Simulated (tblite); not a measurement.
**CH4FNOSi (SMILES C=N[SiH](O)F): GFN1-xTB**

Aim: the vertical ionisation energy of CH4FNOSi at GFN1-xTB, from 2 runs. The job is set up through a Python script.

The calculation is run with tblite 0.8.0.

37 further runs of the same task are left out: 37 set aside as unsound or not needed.

## (1) Starting point

The species is CH4FNOSi (9 atoms), meant as a singlet with charge 0. As SMILES, `C=N[SiH](O)F`. The shape is that of a GFN2-xTB optimisation. This is one conformer, not always the lowest.

Bond lengths: C1–N2 1.245 Å, N2–Si3 1.722 Å, Si3–O4 1.611 Å, Si3–F5 1.610 Å, C1–H6 1.094 Å, C1–H7 1.088 Å, Si3–H8 1.444 Å, O4–H9 0.954 Å. Some angles: C1–N2–Si3 137.0°, N2–Si3–O4 108.4°, N2–Si3–F5 101.5°, O4–Si3–F5 110.2°, N2–C1–H6 125.0°, N2–C1–H7 119.1°, N2–Si3–H8 124.1°, O4–Si3–H8 104.5°, F5–Si3–H8 107.8°, Si3–O4–H9 121.3°.

## (2) Energy and forces at GFN1-xTB

geom.xyz reads:

```xyz
9

C     -0.152890     1.563760     0.920030
N     -0.348960     0.383730     0.575910
Si     0.039590    -0.615670    -0.771100
O      0.767960    -1.944990    -0.224330
F     -1.423990    -0.977160    -1.335700
H      0.400550     2.304190     0.334940
H     -0.551510     1.911740     1.870530
H      0.851660    -0.191730    -1.886680
H      0.417600    -2.433890     0.516400
```

job.py reads:

```python
"""GFN1-xTB energy and gradient"""
import json
import numpy as np
from tblite.interface import Calculator
from tblite.interface import symbols_to_numbers

symbols = list(map(str, np.loadtxt("geom.xyz", skiprows=2, usecols=0, dtype=str, ndmin=1)))
numbers = np.array(symbols_to_numbers(symbols))
positions = np.loadtxt("geom.xyz", skiprows=2, usecols=(1, 2, 3), ndmin=2) / 0.5291772

calc = Calculator("GFN1-xTB", numbers, positions, charge=0, uhf=0)
calc.set("verbosity", 0)
calc.set("accuracy", 0.1)
calc.add("spin-polarization", 1.0)
result = calc.singlepoint()

print(f"Energy: {result.get('energy') * 2625.4996:.8f} kJ/mol")
eps = np.atleast_2d(result.get("orbital-energies")) * 27.211386
occ = np.atleast_2d(result.get("orbital-occupations"))
filled = occ.sum(axis=0) if eps.shape[0] == 1 else occ[0]
homo = np.nonzero(filled > 0.5)[0].max()
print(f"HOMO {eps[0, homo]:.4f} eV")
if homo + 1 < eps.shape[1]:
    print(f"LUMO {eps[0, homo + 1]:.4f} eV, gap {eps[0, homo + 1] - eps[0, homo]:.4f} eV")
mu = result.get("dipole") * 2.541746
print(f"Dipole moment: {np.linalg.norm(mu):.4f} D, components " + " ".join(f"{c:.4f}" for c in mu))
q = result.get("charges")
g = result.get("gradient")
print("atom     charge      dE/dx        dE/dy        dE/dz   (Eh/bohr)")
for i, s in enumerate(symbols):
    print(f"{s:<2}{i + 1:<3} {q[i]:9.4f} {g[i, 0]:12.7f} {g[i, 1]:12.7f} {g[i, 2]:12.7f}")
print(f"gradient norm {np.linalg.norm(g):.6f} Eh/bohr")
out = {k: np.asarray(result.get(k)).tolist() for k in ("energy", "gradient", "charges", "dipole", "orbital-energies", "orbital-occupations")}
out.update(symbols=symbols, positions=(positions * 0.529177210903).tolist())
json.dump(out, open("results.json", "w"))
```

Started as:

```bash
$ python job.py
```

What it wrote:

```text
Energy: -50671.01281855 kJ/mol
HOMO -10.7830 eV
LUMO -7.5553 eV, gap 3.2276 eV
Dipole moment: 2.5284 D, components 0.8553 1.3352 1.9694
atom     charge      dE/dx        dE/dy        dE/dz   (Eh/bohr)
C 1      0.1708    0.0004335   -0.0184233   -0.0115416
N 2     -0.3100   -0.0034061    0.0139409    0.0144684
Si3      0.5271    0.0081240    0.0070183    0.0145368
O 4     -0.5037    0.0063387    0.0006224   -0.0071539
F 5     -0.2524   -0.0077712   -0.0031274   -0.0008291
H 6      0.0124    0.0001815   -0.0018048   -0.0019312
H 7      0.0120    0.0001828   -0.0057497   -0.0034207
H 8     -0.0276    0.0037029   -0.0002509   -0.0042391
H 9      0.3715   -0.0077861    0.0077745    0.0001103
gradient norm 0.039773 Eh/bohr
```

Run time: 0.32 s. Hardware: 1 thread of Intel Xeon at 2.50GHz (Skylake/Cascade Lake), shared host.

## (3) The doublet cation at the same level

xtb_job.py reads:

```python
"""GFN1-xTB energy and gradient"""
import json
import numpy as np
from tblite.interface import Calculator

symbols = ["C", "N", "Si", "O", "F", "H", "H", "H", "H"]
numbers = np.array([6, 7, 14, 8, 9, 1, 1, 1, 1])
positions = np.array([  # bohr
    [-0.288920, 2.955078, 1.738605],
    [-0.659439, 0.725145, 1.088312],
    [0.074814, -1.163448, -1.457168],
    [1.451234, -3.675498, -0.423922],
    [-2.690951, -1.846565, -2.524107],
    [0.756930, 4.354288, 0.632945],
    [-1.042203, 3.612665, 3.534789],
    [1.609404, -0.362317, -3.565308],
    [0.789150, -4.599386, 0.975855],
])

calculator = Calculator("GFN1-xTB", numbers, positions, charge=1, uhf=1)
calculator.set("verbosity", 0)
calculator.set("accuracy", 0.1)
calculator.add("spin-polarization", 1.0)
result = calculator.singlepoint()

print(f"E(total): {result.get('energy') * 2625.4996:.8f} kJ/mol")
eps = np.atleast_2d(result.get("orbital-energies")) * 27.211386
occ = np.atleast_2d(result.get("orbital-occupations"))
filled = occ.sum(axis=0) if eps.shape[0] == 1 else occ[0]
homo = np.nonzero(filled > 0.5)[0].max()
print(f"HOMO {eps[0, homo]:.4f} eV")
if homo + 1 < eps.shape[1]:
    print(f"LUMO {eps[0, homo + 1]:.4f} eV, gap {eps[0, homo + 1] - eps[0, homo]:.4f} eV")
mu = result.get("dipole") * 2.541746
print(f"|mu|: {np.linalg.norm(mu):.4f} D, components " + " ".join(f"{c:.4f}" for c in mu))
q = result.get("charges")
g = result.get("gradient")
print("atom     charge      dE/dx        dE/dy        dE/dz   (Eh/bohr)")
for i, s in enumerate(symbols):
    print(f"{s:<2}{i + 1:<3} {q[i]:9.4f} {g[i, 0]:12.7f} {g[i, 1]:12.7f} {g[i, 2]:12.7f}")
print(f"gradient norm {np.linalg.norm(g):.6f} Eh/bohr")
out = {k: np.asarray(result.get(k)).tolist() for k in ("energy", "gradient", "charges", "dipole", "orbital-energies", "orbital-occupations")}
out.update(symbols=symbols, positions=(positions * 0.529177210903).tolist())
json.dump(out, open("results.json", "w"))
```

Started as:

```bash
$ python xtb_job.py
```

What it wrote:

```text
E(total): -49305.98795254 kJ/mol
HOMO -18.1357 eV
LUMO -14.7793 eV, gap 3.3564 eV
|mu|: 4.9305 D, components 0.6051 4.0062 2.8096
atom     charge      dE/dx        dE/dy        dE/dz   (Eh/bohr)
C 1      0.2093    0.0060946    0.0127730   -0.0031901
N 2     -0.0404   -0.0065978   -0.0425100   -0.0126844
Si3      0.6497    0.0080566    0.0504296    0.0408664
O 4     -0.4562    0.0137211   -0.0185376   -0.0040795
F 5     -0.1877   -0.0166936   -0.0088487   -0.0057198
H 6      0.1486    0.0006463    0.0000819   -0.0008384
H 7      0.1543    0.0009489   -0.0039717   -0.0040374
H 8      0.1012    0.0032752   -0.0058594   -0.0077879
H 9      0.4213   -0.0094512    0.0164431   -0.0025288
gradient norm 0.089131 Eh/bohr
```

It took 0.23 s on 1 thread of Intel Xeon at 2.50GHz (Skylake/Cascade Lake), shared host.

## (4) Outcome

At GFN1-xTB:

```
                                             quantity         value
                       singlet CH4FNOSi: total energy  -19.29957 Eh
                      singlet CH4FNOSi: dipole moment        2.53 D
                        singlet CH4FNOSi: HOMO energy     -10.78 eV
                        singlet CH4FNOSi: LUMO energy      -7.56 eV
                      singlet CH4FNOSi: HOMO–LUMO gap       3.23 eV
           singlet CH4FNOSi: largest force on an atom    1.118 eV/Å
                         doublet cation: total energy  -18.77966 Eh
doublet cation: HOMO energy (as the program lists it)     -18.14 eV
doublet cation: LUMO energy (as the program lists it)     -14.78 eV
             doublet cation: largest force on an atom    3.363 eV/Å
   vertical ionisation energy (to the doublet cation)     14.147 eV
```

What this shows: The vertical ionisation energy comes to 14.15 eV (326 kcal/mol). The largest force (singlet CH4FNOSi) is 1.12 eV/Å: the shape isn't a stationary point for this species at this level. No empirical shift is applied, and without it xTB methods put this difference several eV too high. Mulliken charges (singlet CH4FNOSi) run from -0.50 on O4 to +0.53 on Si3.
